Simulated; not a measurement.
# CsAcS2 (NaFeO2 type): from the first guess to the electronic structure, part 2 of 4

Aim: bring CsAcS2 (NaFeO2 type) to zero pressure, then compute its bands, density of states and charges. The start comes from a prototype table, not from a measured structure.

DFT PBEsol, scalar-relativistic, plane waves, PAW. Earlier steps stand in the parts before.

### Step 4. Volume 37.042 Å³/atom, shape and atoms relaxed (PBEsol, 6×6×6 mesh)

Contents of input.yaml:

```yaml
crystal:
  lattice:
    - [2.2764378109, 1.3143019829, 8.2537886031]
    - [-2.2764378109, 1.3143019829, 8.2537886031]
    - [0.0, -2.6286039658, 8.2537886031]
  atoms:
    - { symbol: Cs, position: [0.5, 0.5, 0.5] }
    - { symbol: Ac, position: [0.0, 0.0, 0.0] }
    - { symbol: S, position: [0.2723781834, 0.2723781834, 0.2723781834] }
    - { symbol: S, position: [0.7276218166, 0.7276218166, 0.7276218166] }
basis:
  ecutwfc: 600
  ecutrho_ratio: 5
kpoints:
  mp_grid: { grid: [6, 6, 6] }
hamiltonian:
  xc: pbesol
scf:
  occupations: { method: gaussian, width: 0.05 }
output:
  forces: true
  stress: true
  eigenvalues: true
relax:
  f_tol: 0.01
  max_steps: 40
  cell: { stress_tol: 0.1, fix: [volume] }
```

The program printed:

```text
Warning: RAYON_NUM_THREADS=4 ignored (pool sized by the plan → 4); use --threads N
basis.fft_grid_basis auto: the FFT boxes are laid along the combinations [[1, 0, -1], [0, 1, -1], [0, 0, 1]] of the cell's own vectors, 4.553, 4.553 and 8.662 Å long. The dense box has 45×45×80 points. Along the cell's own vectors, as sized, it would have 80×80×80, 3.16 times as many. Of the 12 symmetry operations that the crystal satisfies within crystal.symmetry.tolerance (time reversal apart; of a slab, those that keep its plane) the dense box along the cell's own vectors carries 12, and the one as laid loses 8 of those. basis.fft_grid_basis: typed keeps the cell's own vectors: state it where this run's energies or levels are differenced outside the engine with another run's, or held beside a run that keeps those vectors.
Engine: dft, x86_64-unknown-linux-gnu
Pseudopotentials: kind: paw
Pseudopotential: Cs, paw, valence charge 9, recommended cutoff 420 eV (normal), Cs.paw
Pseudopotential: Ac, paw, valence charge 21, recommended cutoff 590 eV (normal), Ac.paw
Pseudopotential: S, paw, valence charge 6, recommended cutoff 420 eV (normal), S.paw
Functional definition: PBEsol
  exchange = pbesol_x
  correlation = pbesol_c
Crystal: 4 atoms, lattice volume = 148.168 Å³
Basis set: ecut = 600 eV, 4917 PW (Γ), FFT grids on a1−a3, a2−a3, a3, exchange–correlation on 90×90×160 points (8 copies of the dense FFT grid, shifted against one another)
Bands: 26, of which v1, the nominal top of the filled ones, is band 21 counted from 1 (20 counted from 0)
Symmetry: 12 space group operations
Space group: R-3m (ITA 166), of the structure as read, at distance tolerance 5.3e-5 Å
k-points: 32 of 216
Non-local potential: Cs, projectors of the file, l = 0: 3, l = 1: 2, l = 2: 2, l = 3: 2
Non-local potential: Ac, projectors of the file, l = 0: 3, l = 1: 3, l = 2: 3, l = 3: 3
Non-local potential: S, projectors of the file, l = 0: 2, l = 1: 2, l = 2: 2
PAW form: soft (Blöchl's): semilocal exchange-correlation on the pseudo side does not see the compensation charge
PAW frozen core: Cs, regenerated for the run's functional, and the local potential with it (the file was generated under x = pbe(κ = 0.804, μ = 0.2195149727645171), c = pbe(β = 0.06672455060314922))
PAW frozen core: Ac, regenerated for the run's functional, and the local potential with it (the file was generated under x = pbe(κ = 0.804, μ = 0.2195149727645171), c = pbe(β = 0.06672455060314922))
PAW frozen core: S, regenerated for the run's functional, and the local potential with it (the file was generated under x = pbe(κ = 0.804, μ = 0.2195149727645171), c = pbe(β = 0.06672455060314922))
PAW one-centre angular grid: Cs, 194 points (default); XC on 64 Gauss nodes
PAW one-centre angular grid: Ac, 590 points (default); XC on 64 Gauss nodes
PAW one-centre angular grid: S, 110 points (default); XC on 64 Gauss nodes
Initial density: superposition of atomic densities (chi_scale 0.1, normalization cell, long waves kept (reshape's long-wave potential 0.09 eV rms))
Initial wavefunctions: pseudopotential atomic-orbital guess
Functional: x = pbesol(κ = 0.804, μ = 0.12345679012345678), c = pbesol(β = 0.046)
SCF iter   1: F=—  HF=-23221.685547 eV  |F-HF|=—  |Δ(HF+E_count)|=         —  Δρ=2.23e-2  dr2=1.09e0  ethr=3.10e-3  ⟨swp⟩=13.7  Hψ=5817  notcnv=0
preconditioner: auto → Resta (q_TF=auto, 2.211 Å⁻¹)  ε∞=3.3  [insulator: Δε(μ)=2.419 eV  Ē_g=10.700 eV  σ=0.050 eV  W_gap=1.00  n_scr=28 (ndim 8)  ℏωp=16.1 eV  f_vac=0.000  D(μ)=0.00/eV (n_scr^D=0)  ε∞_Penn≈3.3]
SCF iter   2: F=—  HF=-23221.423199 eV  |F-HF|=—  |Δ(HF+E_count)|=   2.62e-1  Δρ=1.09e-2  dr2=2.61e-1  ethr=2.60e-3  ⟨swp⟩=3.8  Hψ=1626  notcnv=0  defer=32
SCF iter   3: F=—  HF=-23221.388943 eV  |F-HF|=—  |Δ(HF+E_count)|=   3.43e-2  Δρ=3.26e-3  dr2=2.10e-2  ethr=6.22e-4  ⟨swp⟩=3.4  Hψ=1721  notcnv=0  defer=32
SCF iter   4: F=—  HF=-23221.398418 eV  |F-HF|=—  |Δ(HF+E_count)|=   9.47e-3  Δρ=8.22e-4  dr2=1.64e-3  ethr=4.99e-5  ⟨swp⟩=2.1  Hψ=1451  notcnv=0  defer=32
SCF iter   5: F=—  HF=-23221.400427 eV  |F-HF|=—  |Δ(HF+E_count)|=   2.01e-3  Δρ=2.08e-4  dr2=7.45e-5  ethr=3.92e-6  ⟨swp⟩=2.0  Hψ=1413  notcnv=0  defer=32
SCF iter   6: F=—  HF=-23221.400710 eV  |F-HF|=—  |Δ(HF+E_count)|=   2.83e-4  Δρ=4.65e-5  dr2=6.73e-6  ethr=1.77e-7  ⟨swp⟩=2.0  Hψ=1307  notcnv=0  defer=32
SCF iter   7: F=—  HF=-23221.400724 eV  |F-HF|=—  |Δ(HF+E_count)|=   1.36e-5  Δρ=1.37e-5  dr2=4.90e-7  ethr=1.60e-8  ⟨swp⟩=2.0  Hψ=1204  notcnv=0  defer=32
SCF iter   8: F=-23221.400724 eV  HF=-23221.400724 eV  |F-HF|=2.13e-8  |Δ(HF+E_count)|=   4.29e-7  Δρ=4.47e-6  dr2=4.94e-8  ethr=2.38e-10  ⟨swp⟩=16.4  Hψ=5777  notcnv=0
SCF 1 converged in 8 iterations: F = -23221.400724 eV  dr2 = 4.94e-8
relax step   1: F+E_penalty+E_count = -23221.40072404 eV  Δ(F+E_penalty+E_count) = +0.000e0 eV  max|allowed force component| = 9.809e-2 eV/Å  Δτ_max = 0.0000 Å  P = -2.554 GPa  Ω = 148.168 Å³  fix = [volume]  reactions: volume -2.554 GPa  (8 SCF iters, dr2 threshold 1.00e-7 eV, accepted)
[... 11 lines left out ...]
relax step   2: F+E_penalty+E_count = -23221.40224993 eV  Δ(F+E_penalty+E_count) = -1.526e-3 eV  max|allowed force component| = 5.796e-2 eV/Å  Δτ_max = 0.0308 Å  P = -2.801 GPa  Ω = 148.168 Å³  energy of the carried Pulay correction = +1.074e-18 eV  fix = [volume]  reactions: volume -2.801 GPa  (5 SCF iters, dr2 threshold 4.00e-7 eV, accepted)
[... 7 lines left out ...]
relax step   3: F+E_penalty+E_count = -23221.40298535 eV  Δ(F+E_penalty+E_count) = -7.354e-4 eV  max|allowed force component| = 2.902e-4 eV/Å  Δτ_max = 0.0114 Å  P = -2.709 GPa  Ω = 148.168 Å³  energy of the carried Pulay correction = +1.074e-18 eV  fix = [volume]  reactions: volume -2.709 GPa  (4 SCF iters, dr2 threshold 2.10e-7 eV, accepted)
[... 9 lines left out ...]
relax step   4: F+E_penalty+E_count = -23221.40298552 eV  Δ(F+E_penalty+E_count) = -1.704e-7 eV  max|allowed force component| = 3.004e-4 eV/Å  Δτ_max = 0.0000 Å  P = -2.709 GPa  Ω = 148.168 Å³  fix = [volume]  reactions: volume -2.709 GPa  stress off target by 5.95e-3 GPa on what of the cell is left free  SCF on the basis re-selected at this cell (its energy is not comparable with the rows above)  (5 SCF iters)
basis re-selected at this cell: Δ(F+E_penalty+E_count) = -1.704e-7 eV, ΔP = -0.000 GPa vs the last step (what re-selecting the basis moved, of the pressure what is left beyond the Pulay correction that the steps carried, after the strain that the cell walked since its last selection, with what the two solves' SCF thresholds leave and, on support functions, any second-order correction that the steps lacked; it is no measure of the basis error at this ecutwfc). This SCF's stress stands 5.95e-3 GPa from its target on what of the cell is left free (relax.cell.stress_tol is 1.00e-1 GPa) and its largest allowed force component is 3.00e-4 eV/Å (relax.f_tol is 1.00e-2 eV/Å): within both
SCF converged after 5 iterations
Free energy (F): -23221.402986 eV
Harris-Foulkes:  -23221.402986 eV  (|F-HF|=1.82e-11)
Internal energy: -23221.402986 eV  (E = F + TS)
E sigma→0 (E₀):  -23221.402986 eV
Fermi energy:    6.724072 eV
--- Per-component energies (eV) ---
  E_band       = -780.354987
  E_kinetic    = 751.288051
  E_local      = -5097.610682  (includes V_loc(G=0)·N_el)
  E_nonlocal   = 721.893006
  E_hartree    = 1919.054203
  E_xc         = -979.132599
  E_vxc        = -525.163335  (∫ρ·V_xc dr)
  E_paw        = -17630.759271  (= ΣΔE_a)
  E_vpaw       = -468.871166  (= ΣTr[D̂ρ^β])
  E_aug_tail   = 0.000661  (compensation charges beyond the density's cutoff)
  E_ewald      = -2906.642222
  E_core_change = 0.505868  (= ΣΔE_core)
  E_smearing   = -0.000000  (= −TS)
  E_closure    = 0.000000  (closes the sum)
  Σ components = -23221.402986   (vs F -23221.402986, Δ=0.00e0)
--- Forces (eV/Å), atoms counted from 1 ---
  atom   1  Cs    -0.00000000     0.00000000     0.00000000
  atom   2  Ac    -0.00000000     0.00000000    -0.00000000
  atom   3  S      0.00000000     0.00000000    -0.00030045
  atom   4  S      0.00000000    -0.00000000     0.00030045
  max |Σ_I F_I| component: 1.16e-18 eV/Å
--- Stress (GPa, compression-positive) ---
       -2.711728       0.000000       0.000000
        0.000000      -2.711728      -0.000000
        0.000000      -0.000000      -2.702796
  P = ⅓ Tr σ = -2.7088 GPa (-27.088 kbar)
--- Band table (eV; the first three rows and the last of 32) ---
  k-point 0: bands = ["-67.1406", "-67.1291", "-67.1291", "-67.1063", "-67.1063", "-27.9989", "-15.3257", "-8.1259", "-7.5842", "-7.5842", "-4.9808", "-4.2075", "-1.9278", "-1.9271", "-1.9271", "3.5447", "4.1462", "4.1462", "5.2676", "5.4014", "5.4014", "8.3509", "9.2916", "9.4444", "9.4444", "10.7042"]
[... 3 lines left out ...]
--- Relaxed structure (3 steps of the walk, 3 accepted, 1 SCFs on fresh bases) ---
  F+E_penalty+E_count = -23221.40298552 eV   max|allowed force component| = 3.004e-4 eV/Å   (the final SCF, on the basis selected at the relaxed cell)
  cell:  # Å, volume = 148.1684 Å³
    - [2.272293587224478, 1.3119093142619127, 8.28392268292427]
    - [-2.272293587224478, 1.3119093142619127, 8.28392268292427]
    - [-2.1159150518628302e-34, -2.6238186285238254, 8.28392268292427]
  atoms:
    - { symbol: Cs, position: [0.5000000000000001, 0.5000000000000001, 0.5000000000000001] }
    - { symbol: Ac, position: [-7.005766520864819e-20, -7.005766520864819e-20, -7.005766520864819e-20] }
    - { symbol: S, position: [0.2715955682756122, 0.2715955682756122, 0.2715955682756122] }
    - { symbol: S, position: [0.728404431724388, 0.728404431724388, 0.728404431724388] }
```

Run time: 22 s. Hardware: 4 threads of an x86-64 CPU, shared host; peak memory 0.97 GiB.

Step by step:

| step | energy from step 1 (meV/atom) | largest force component (eV/Å) | pressure (GPa) | volume (Å³/atom) |
| --- | --- | --- | --- | --- |
| 1 | 0.0 | 0.098 | -2.55 | 37.042 |
| 2 | -0.4 | 0.058 | -2.80 | 37.042 |
| 3 | -0.6 | 0.000 | -2.71 | 37.042 |
| 4 | -0.6 | 0.000 | -2.71 | 37.042 |

Step 1 is the start. Step 4 repeats the geometry before it on a plane-wave basis chosen anew for the final cell, which leaves the energy as it was. The run keeps the 12 symmetry operations that it found, so it can't reach a distortion that breaks them.

This gives: volume 37.042 Å³/atom, pressure -2.71 GPa, gap on the mesh 2.65 eV.

### Step 5. Volume 35.190 Å³/atom, shape and atoms relaxed (PBEsol, 6×6×6 mesh)

Contents of input.yaml:

```yaml
crystal:
  lattice:
    - [2.2337726949, 1.2896692667, 8.1434900842]
    - [-2.2337726949, 1.2896692667, 8.1434900842]
    - [0.0, -2.5793385334, 8.1434900842]
  atoms:
    - { symbol: Cs, position: [0.5, 0.5, 0.5] }
    - { symbol: Ac, position: [0.0, 0.0, 0.0] }
    - { symbol: S, position: [0.2715955683, 0.2715955683, 0.2715955683] }
    - { symbol: S, position: [0.7284044317, 0.7284044317, 0.7284044317] }
basis:
  ecutwfc: 600
  ecutrho_ratio: 5
kpoints:
  mp_grid: { grid: [6, 6, 6] }
hamiltonian:
  xc: pbesol
scf:
  occupations: { method: gaussian, width: 0.05 }
output:
  forces: true
  stress: true
  eigenvalues: true
relax:
  f_tol: 0.04
  max_steps: 40
  cell: { stress_tol: 0.4, fix: [volume] }
```

The program printed:

```text
Warning: RAYON_NUM_THREADS=4 ignored (pool sized by the plan → 4); use --threads N
basis.fft_grid_basis auto: the FFT boxes are laid along the combinations [[1, 0, -1], [0, 1, -1], [0, 0, 1]] of the cell's own vectors, 4.468, 4.468 and 8.542 Å long. The dense box has 40×40×80 points. Along the cell's own vectors, as sized, it would have 80×80×80, 4.00 times as many. Of the 12 symmetry operations that the crystal satisfies within crystal.symmetry.tolerance (time reversal apart; of a slab, those that keep its plane) the dense box along the cell's own vectors carries 12, and the one as laid loses 8 of those. basis.fft_grid_basis: typed keeps the cell's own vectors: state it where this run's energies or levels are differenced outside the engine with another run's, or held beside a run that keeps those vectors.
Engine: dft, x86_64-unknown-linux-gnu
Pseudopotentials: kind: paw
Pseudopotential: Cs, paw, valence charge 9, recommended cutoff 420 eV (normal), Cs.paw
Pseudopotential: Ac, paw, valence charge 21, recommended cutoff 590 eV (normal), Ac.paw
Pseudopotential: S, paw, valence charge 6, recommended cutoff 420 eV (normal), S.paw
Functional definition: PBEsol
  exchange = pbesol_x
  correlation = pbesol_c
Crystal: 4 atoms, lattice volume = 140.760 Å³
Basis set: ecut = 600 eV, 4695 PW (Γ), FFT grids on a1−a3, a2−a3, a3, exchange–correlation on 80×80×160 points (8 copies of the dense FFT grid, shifted against one another)
Bands: 26, of which v1, the nominal top of the filled ones, is band 21 counted from 1 (20 counted from 0)
Symmetry: 12 space group operations
Space group: R-3m (ITA 166), of the structure as read, at distance tolerance 5.2e-5 Å
k-points: 32 of 216
Non-local potential: Cs, projectors of the file, l = 0: 3, l = 1: 2, l = 2: 2, l = 3: 2
Non-local potential: Ac, projectors of the file, l = 0: 3, l = 1: 3, l = 2: 3, l = 3: 3
Non-local potential: S, projectors of the file, l = 0: 2, l = 1: 2, l = 2: 2
PAW form: soft (Blöchl's): semilocal exchange-correlation on the pseudo side does not see the compensation charge
PAW frozen core: Cs, regenerated for the run's functional, and the local potential with it (the file was generated under x = pbe(κ = 0.804, μ = 0.2195149727645171), c = pbe(β = 0.06672455060314922))
PAW frozen core: Ac, regenerated for the run's functional, and the local potential with it (the file was generated under x = pbe(κ = 0.804, μ = 0.2195149727645171), c = pbe(β = 0.06672455060314922))
PAW frozen core: S, regenerated for the run's functional, and the local potential with it (the file was generated under x = pbe(κ = 0.804, μ = 0.2195149727645171), c = pbe(β = 0.06672455060314922))
PAW one-centre angular grid: Cs, 194 points (default); XC on 64 Gauss nodes
PAW one-centre angular grid: Ac, 590 points (default); XC on 64 Gauss nodes
PAW one-centre angular grid: S, 110 points (default); XC on 64 Gauss nodes
Initial density: superposition of atomic densities (chi_scale 0.1, normalization cell, long waves kept (reshape's long-wave potential 0.09 eV rms))
Initial wavefunctions: pseudopotential atomic-orbital guess
Functional: x = pbesol(κ = 0.804, μ = 0.12345679012345678), c = pbesol(β = 0.046)
SCF iter   1: F=—  HF=-23221.794862 eV  |F-HF|=—  |Δ(HF+E_count)|=         —  Δρ=2.29e-2  dr2=1.13e0  ethr=3.10e-3  ⟨swp⟩=13.3  Hψ=5723  notcnv=0
preconditioner: auto → Resta (q_TF=auto, 2.230 Å⁻¹)  ε∞=3.4  [insulator: Δε(μ)=2.399 eV  Ē_g=10.758 eV  σ=0.050 eV  W_gap=1.00  n_scr=28 (ndim 8)  ℏωp=16.6 eV  f_vac=0.000  D(μ)=0.00/eV (n_scr^D=0)  ε∞_Penn≈3.4]
SCF iter   2: F=—  HF=-23221.517449 eV  |F-HF|=—  |Δ(HF+E_count)|=   2.77e-1  Δρ=1.13e-2  dr2=2.64e-1  ethr=2.68e-3  ⟨swp⟩=3.6  Hψ=1584  notcnv=0  defer=32
SCF iter   3: F=—  HF=-23221.477508 eV  |F-HF|=—  |Δ(HF+E_count)|=   3.99e-2  Δρ=3.32e-3  dr2=2.07e-2  ethr=6.28e-4  ⟨swp⟩=3.4  Hψ=1765  notcnv=0  defer=32
SCF iter   4: F=—  HF=-23221.486145 eV  |F-HF|=—  |Δ(HF+E_count)|=   8.64e-3  Δρ=8.35e-4  dr2=1.53e-3  ethr=4.93e-5  ⟨swp⟩=2.1  Hψ=1212  notcnv=0  defer=32
SCF iter   5: F=—  HF=-23221.487920 eV  |F-HF|=—  |Δ(HF+E_count)|=   1.78e-3  Δρ=2.06e-4  dr2=6.61e-5  ethr=3.63e-6  ⟨swp⟩=2.0  Hψ=1441  notcnv=0  defer=32
SCF iter   6: F=—  HF=-23221.488176 eV  |F-HF|=—  |Δ(HF+E_count)|=   2.56e-4  Δρ=4.46e-5  dr2=5.55e-6  ethr=1.57e-7  ⟨swp⟩=2.0  Hψ=1368  notcnv=0  defer=32
SCF iter   7: F=—  HF=-23221.488188 eV  |F-HF|=—  |Δ(HF+E_count)|=   1.15e-5  Δρ=1.22e-5  dr2=3.48e-7  ethr=1.32e-8  ⟨swp⟩=2.0  Hψ=1212  notcnv=0  defer=32
SCF iter   8: F=-23221.488188 eV  HF=-23221.488188 eV  |F-HF|=1.16e-8  |Δ(HF+E_count)|=   3.55e-7  Δρ=3.97e-6  dr2=3.93e-8  ethr=2.38e-10  ⟨swp⟩=16.4  Hψ=5701  notcnv=0
SCF 1 converged in 8 iterations: F = -23221.488188 eV  dr2 = 3.93e-8
relax step   1: F+E_penalty+E_count = -23221.48818819 eV  Δ(F+E_penalty+E_count) = +0.000e0 eV  max|allowed force component| = 2.363e-1 eV/Å  Δτ_max = 0.0000 Å  P = -0.890 GPa  Ω = 140.760 Å³  fix = [volume]  reactions: volume -0.890 GPa  (8 SCF iters, dr2 threshold 1.00e-7 eV, accepted)
[... 10 lines left out ...]
relax step   2: F+E_penalty+E_count = -23221.49533368 eV  Δ(F+E_penalty+E_count) = -7.145e-3 eV  max|allowed force component| = 1.260e-1 eV/Å  Δτ_max = 0.0635 Å  P = -1.552 GPa  Ω = 140.760 Å³  energy of the carried Pulay correction = +1.926e-17 eV  fix = [volume]  reactions: volume -1.552 GPa  (5 SCF iters, dr2 threshold 4.00e-7 eV, accepted)
[... 9 lines left out ...]
relax step   3: F+E_penalty+E_count = -23221.49864593 eV  Δ(F+E_penalty+E_count) = -3.312e-3 eV  max|allowed force component| = 5.933e-5 eV/Å  Δτ_max = 0.0227 Å  P = -1.351 GPa  Ω = 140.760 Å³  energy of the carried Pulay correction = +5.349e-19 eV  fix = [volume]  reactions: volume -1.351 GPa  (5 SCF iters, dr2 threshold 4.00e-7 eV, accepted)
[... 7 lines left out ...]
relax step   4: F+E_penalty+E_count = -23221.49864497 eV  Δ(F+E_penalty+E_count) = +9.619e-7 eV  max|allowed force component| = 1.092e-4 eV/Å  Δτ_max = 0.0000 Å  P = -1.351 GPa  Ω = 140.760 Å³  fix = [volume]  reactions: volume -1.351 GPa  stress off target by 2.17e-2 GPa on what of the cell is left free  SCF on the basis re-selected at this cell (its energy is not comparable with the rows above)  (3 SCF iters)
basis re-selected at this cell: Δ(F+E_penalty+E_count) = +9.619e-7 eV, ΔP = +0.000 GPa vs the last step (what re-selecting the basis moved, of the pressure what is left beyond the Pulay correction that the steps carried, after the strain that the cell walked since its last selection, with what the two solves' SCF thresholds leave and, on support functions, any second-order correction that the steps lacked; it is no measure of the basis error at this ecutwfc). This SCF's stress stands 2.17e-2 GPa from its target on what of the cell is left free (relax.cell.stress_tol is 4.00e-1 GPa) and its largest allowed force component is 1.09e-4 eV/Å (relax.f_tol is 4.00e-2 eV/Å): within both
SCF converged after 3 iterations
Free energy (F): -23221.498645 eV
Harris-Foulkes:  -23221.498645 eV  (|F-HF|=1.63e-8)
Internal energy: -23221.498645 eV  (E = F + TS)
E sigma→0 (E₀):  -23221.498645 eV
Fermi energy:    7.151333 eV
--- Per-component energies (eV) ---
  E_band       = -757.240913
  E_kinetic    = 753.555596
  E_local      = -4974.141393  (includes V_loc(G=0)·N_el)
  E_nonlocal   = 722.216209
  E_hartree    = 1868.295676
  E_xc         = -980.146459
  E_vxc        = -526.509399  (∫ρ·V_xc dr)
  E_paw        = -17630.851337  (= ΣΔE_a)
  E_vpaw       = -468.953408  (= ΣTr[D̂ρ^β])
  E_aug_tail   = 0.000684  (compensation charges beyond the density's cutoff)
  E_ewald      = -2980.933489
  E_core_change = 0.505868  (= ΣΔE_core)
  E_smearing   = -0.000000  (= −TS)
  E_closure    = -0.000000  (closes the sum)
  Σ components = -23221.498645   (vs F -23221.498645, Δ=0.00e0)
--- Forces (eV/Å), atoms counted from 1 ---
  atom   1  Cs     0.00000000     0.00000000     0.00000000
  atom   2  Ac    -0.00000000     0.00000000     0.00000000
  atom   3  S     -0.00000000    -0.00000000    -0.00010917
  atom   4  S      0.00000000     0.00000000     0.00010917
  max |Σ_I F_I| component: 1.36e-20 eV/Å
--- Stress (GPa, compression-positive) ---
       -1.340503       0.000000      -0.000000
        0.000000      -1.340503      -0.000000
       -0.000000      -0.000000      -1.373126
  P = ⅓ Tr σ = -1.3514 GPa (-13.514 kbar)
--- Band table (eV; the first three rows and the last of 32) ---
  k-point 0: bands = ["-66.5098", "-66.4992", "-66.4992", "-66.4782", "-66.4782", "-27.3992", "-14.6460", "-7.6268", "-7.0012", "-7.0012", "-4.5767", "-3.7294", "-1.2431", "-1.2228", "-1.2228", "3.9187", "4.5688", "4.5688", "5.7386", "5.8517", "5.8517", "9.0625", "9.8213", "9.9302", "9.9302", "11.1875"]
[... 3 lines left out ...]
--- Relaxed structure (3 steps of the walk, 3 accepted, 1 SCFs on fresh bases) ---
  F+E_penalty+E_count = -23221.49864497 eV   max|allowed force component| = 1.092e-4 eV/Å   (the final SCF, on the basis selected at the relaxed cell)
  cell:  # Å, volume = 140.7600 Å³
    - [2.2388872866652196, 1.292622177641396, 8.10632603975096]
    - [-2.2388872866652196, 1.292622177641396, 8.10632603975096]
    - [-8.149997391821905e-34, -2.585244355282792, 8.10632603975096]
  atoms:
    - { symbol: Cs, position: [0.5000000000000001, 0.5000000000000001, 0.5000000000000001] }
    - { symbol: Ac, position: [-2.4852293480812824e-19, -2.485229348081283e-19, -2.485229348081282e-19] }
    - { symbol: S, position: [0.2699256193062653, 0.2699256193062653, 0.2699256193062653] }
    - { symbol: S, position: [0.730074380693735, 0.730074380693735, 0.730074380693735] }
```

It took 21 s on 4 threads of an x86-64 CPU, shared host; peak memory 0.91 GiB.

How the relaxation went:

| step | energy from step 1 (meV/atom) | largest force component (eV/Å) | pressure (GPa) | volume (Å³/atom) |
| --- | --- | --- | --- | --- |
| 1 | 0.0 | 0.236 | -0.89 | 35.190 |
| 2 | -1.8 | 0.126 | -1.55 | 35.190 |
| 3 | -2.6 | 0.000 | -1.35 | 35.190 |
| 4 | -2.6 | 0.000 | -1.35 | 35.190 |

Step 1 is the start. Step 4 repeats the geometry before it on a plane-wave basis chosen anew for the final cell, which leaves the energy as it was.

Read off: volume 35.190 Å³/atom, pressure -1.35 GPa, gap on the mesh 2.60 eV.

(Part 2 of 4 ends here.)
